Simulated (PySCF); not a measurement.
**LiSn (quartet): basis, grid and Hamiltonian**

Which parts of the numerical set-up matter for LiSn (quartet)? Each run edits the base script.

Method: each script names its method and basis; program: PySCF 2.14.0.

6 further runs of the same task are left out: 1 for a known fault of the program, 5 that didn't finish.

## Step 1: The system as given

LiSn (quartet): 2 atoms, charge 0, spin multiplicity 4.

Bond lengths: Li1–Sn2 2.635 Å.

## Step 2: The base run

input.py

```python
from pyscf import gto, scf, mp

mol = gto.M(
    atom='Li 0 0 0; Sn 0 0 2.635',
    basis='sto-3g',
    charge=0,
    spin=3,
    symmetry=True,
    verbose=3,
)
mf = scf.UHF(mol)
mf.kernel()
mp.MP2(mf, frozen=18).kernel()
mf.dip_moment()
print('orbital energies (hartree):', [e[max(0, n-3):n+3].round(4) for e, n in zip(mf.mo_energy, mol.nelec)])
```

The run is started by

```bash
$ OMP_NUM_THREADS=1 python input.py
```

The log of this run is left out.

Base result: E(SCF) = -5970.601607 Eh, E(MP2) − E(SCF) = -0.01929 Eh, ⟨S²⟩ = 3.756, μ = 0.47 D (of the SCF density).

No relativity is included for the heavy element. The bond length is a typed value, not an optimised one. The quartet is typed in the script; nothing here shows that it is the ground state.

## Step 3: Spin-free X2C on

Run 1 changes spin-free X2C: off → on.

input.py, as its differences from that of step 2:

```diff
@@ -11,2 +11,3 @@
 mf = scf.UHF(mol)
+mf = mf.sfx2c1e()
 mf.kernel()
```

The run is started by

```bash
$ OMP_NUM_THREADS=1 python input.py
```

Output:

```text
converged SCF energy = -6074.91030607299  <S^2> = 3.7554538  2S+1 = 4.002726
E(UMP2) = -6074.92935984142  E_corr = -0.0190537684253723
E(SCS-UMP2) = -6074.92772939751  E_corr = -0.0174233245170221
Dipole moment(X, Y, Z, Debye): -0.00000,  0.00000, -0.77122
orbital energies (hartree): [array([-0.1911, -0.1388, -0.1388,  0.1022,  0.1771,  0.1771]), array([-0.7806, -0.7806, -0.2468,  0.1082,  0.1742,  0.1742])]
```

Run time: 0.86 s. Hardware: 1 thread of Intel Xeon Platinum 8375C at 2.90GHz, shared host.

This run: E(SCF) = -6074.910306 Eh, E(MP2) − E(SCF) = -0.01905 Eh, ⟨S²⟩ = 3.755, μ = 0.77 D (of the SCF density).

## Step 4: Def2-svpd (core potential on)

Run 2 changes basis set: sto-3g → def2-svpd; core potential: off → on; frozen orbitals: 18 → 4. The core potential changes with it: totals don't compare.

input.py, as its differences from that of step 2:

```diff
@@ -4,3 +4,4 @@
     atom='Li 0 0 0; Sn 0 0 2.635',
-    basis='sto-3g',
+    basis='def2-svpd',
+    ecp={'Sn': 'def2-svpd'},
     charge=0,
@@ -12,3 +13,3 @@
 mf.kernel()
-mp.MP2(mf, frozen=18).kernel()
+mp.MP2(mf, frozen=4).kernel()
 mf.dip_moment()
```

The run is started by

```bash
$ OMP_NUM_THREADS=1 python input.py
```

Output:

```text
converged SCF energy = -220.801254810592  <S^2> = 3.7561066  2S+1 = 4.0030521
E(UMP2) = -220.876424912825  E_corr = -0.0751701022325052
E(SCS-UMP2) = -220.870435645343  E_corr = -0.0691808347508217
Dipole moment(X, Y, Z, Debye):  0.00000,  0.00000, -6.55728
orbital energies (hartree): [array([-0.2653, -0.229 , -0.229 , -0.0129,  0.0407,  0.0407]), array([-1.2431, -1.2431, -0.3879, -0.012 ,  0.0319,  0.0319])]
```

Wall time 0.95 s (1 thread of Intel Xeon Platinum 8375C at 2.90GHz, shared host).

This run: E(SCF) = -220.801255 Eh, E(MP2) − E(SCF) = -0.07517 Eh, ⟨S²⟩ = 3.756, μ = 6.56 D (of the SCF density).

## Step 5: 3-21g

Run 3 changes basis set: sto-3g → 3-21g.

input.py, as its differences from that of step 2:

```diff
@@ -4,3 +4,3 @@
     atom='Li 0 0 0; Sn 0 0 2.635',
-    basis='sto-3g',
+    basis='3-21g',
     charge=0,
```

The run is started by

```bash
$ OMP_NUM_THREADS=1 python input.py
```

Output:

```text
converged SCF energy = -6003.6918179994  <S^2> = 3.7554157  2S+1 = 4.0027069
E(UMP2) = -6003.7129834164  E_corr = -0.0211654170054961
E(SCS-UMP2) = -6003.71246718175  E_corr = -0.0206491823547723
Dipole moment(X, Y, Z, Debye):  0.00000,  0.00000, -6.45795
orbital energies (hartree): [array([-0.2638, -0.2273, -0.2273, -0.0085,  0.0431,  0.0431]), array([-1.32  , -1.32  , -0.3658, -0.0084,  0.0342,  0.0342])]
```

Run time: 1.1 s. Hardware: 1 thread of Intel Xeon Platinum 8375C at 2.90GHz, shared host.

Outcome: E(SCF) = -6003.691818 Eh, E(MP2) − E(SCF) = -0.02117 Eh, ⟨S²⟩ = 3.755, μ = 6.46 D (of the SCF density).

## Step 6: Density fitting auto

Run 4 changes density fitting: none → auto.

input.py, as its differences from that of step 2:

```diff
@@ -11,2 +11,3 @@
 mf = scf.UHF(mol)
+mf = mf.density_fit()
 mf.kernel()
```

The run is started by

```bash
$ OMP_NUM_THREADS=1 python input.py
```

Output:

```text
converged SCF energy = -6048.43307369863  <S^2> = 3.7559186  2S+1 = 4.0029582
E(DFUMP2) = -6048.452740437  E_corr = -0.0196667383631704
E(SCS-DFUMP2) = -6048.45121219495  E_corr = -0.0181384963210861
Dipole moment(X, Y, Z, Debye):  0.00000,  0.00000, -0.50511
orbital energies (hartree): [array([-0.1882, -0.1364, -0.1364,  0.1057,  0.1811,  0.1811]), array([-0.556 , -0.556 , -0.236 ,  0.1114,  0.1765,  0.1765])]
```

Wall time 0.71 s (1 thread of Intel Xeon Platinum 8375C at 2.90GHz, shared host).

Outcome: E(SCF) = -6048.433074 Eh, E(MP2) − E(SCF) = -0.01967 Eh, ⟨S²⟩ = 3.756, μ = 0.51 D (of the SCF density).

Fitting should move the energy by under a millihartree an atom: this set doesn't cover the cores, and the row isn't comparable.

## Step 7: Comparison

| run | E(SCF) (hartree) | from base (eV) | gap, α spin (eV) | SCF dipole (D) | functions | after the SCF |
| --- | --- | --- | --- | --- | --- | --- |
| base | -5970.601607 | 0 | 6.60 | 0.47 | 32 | MP2 correlation -0.525 eV, core frozen |
| spin-free X2C on | -6074.910306 | -2838.3843 | 6.56 | 0.77 | 32 | MP2 correlation -0.518 eV, core frozen |
| def2-svpd (core potential on) | -220.801255 | not comparable | n/a | 6.56 | 44 | MP2 correlation -2.045 eV, core frozen |
| 3-21g | -6003.691818 | -900.4305 | 5.95 | 6.46 | 40 | MP2 correlation -0.576 eV, core frozen |
| density fitting auto | -6048.433074 | -2117.9021 | 6.59 | 0.51 | 32 | MP2 correlation -0.535 eV, core frozen |

Wall time on 1 thread of Intel Xeon Platinum 8375C at 2.90GHz, shared host, start-up included: base 0.88 s; spin-free X2C on 0.86 s; def2-svpd (core potential on) 0.95 s; 3-21g 1.1 s; density fitting auto 0.71 s.

The largest comparable shift of the SCF energy, -2838.384 eV, comes with the run “spin-free X2C on”. Scalar relativity lowers the total energy by 2838.38 eV, nearly all of it in the inner shells; a basis contracted without relativity catches only part of it. 3-21g (40 functions) gives an energy 900.43 eV lower than sto-3g (32).
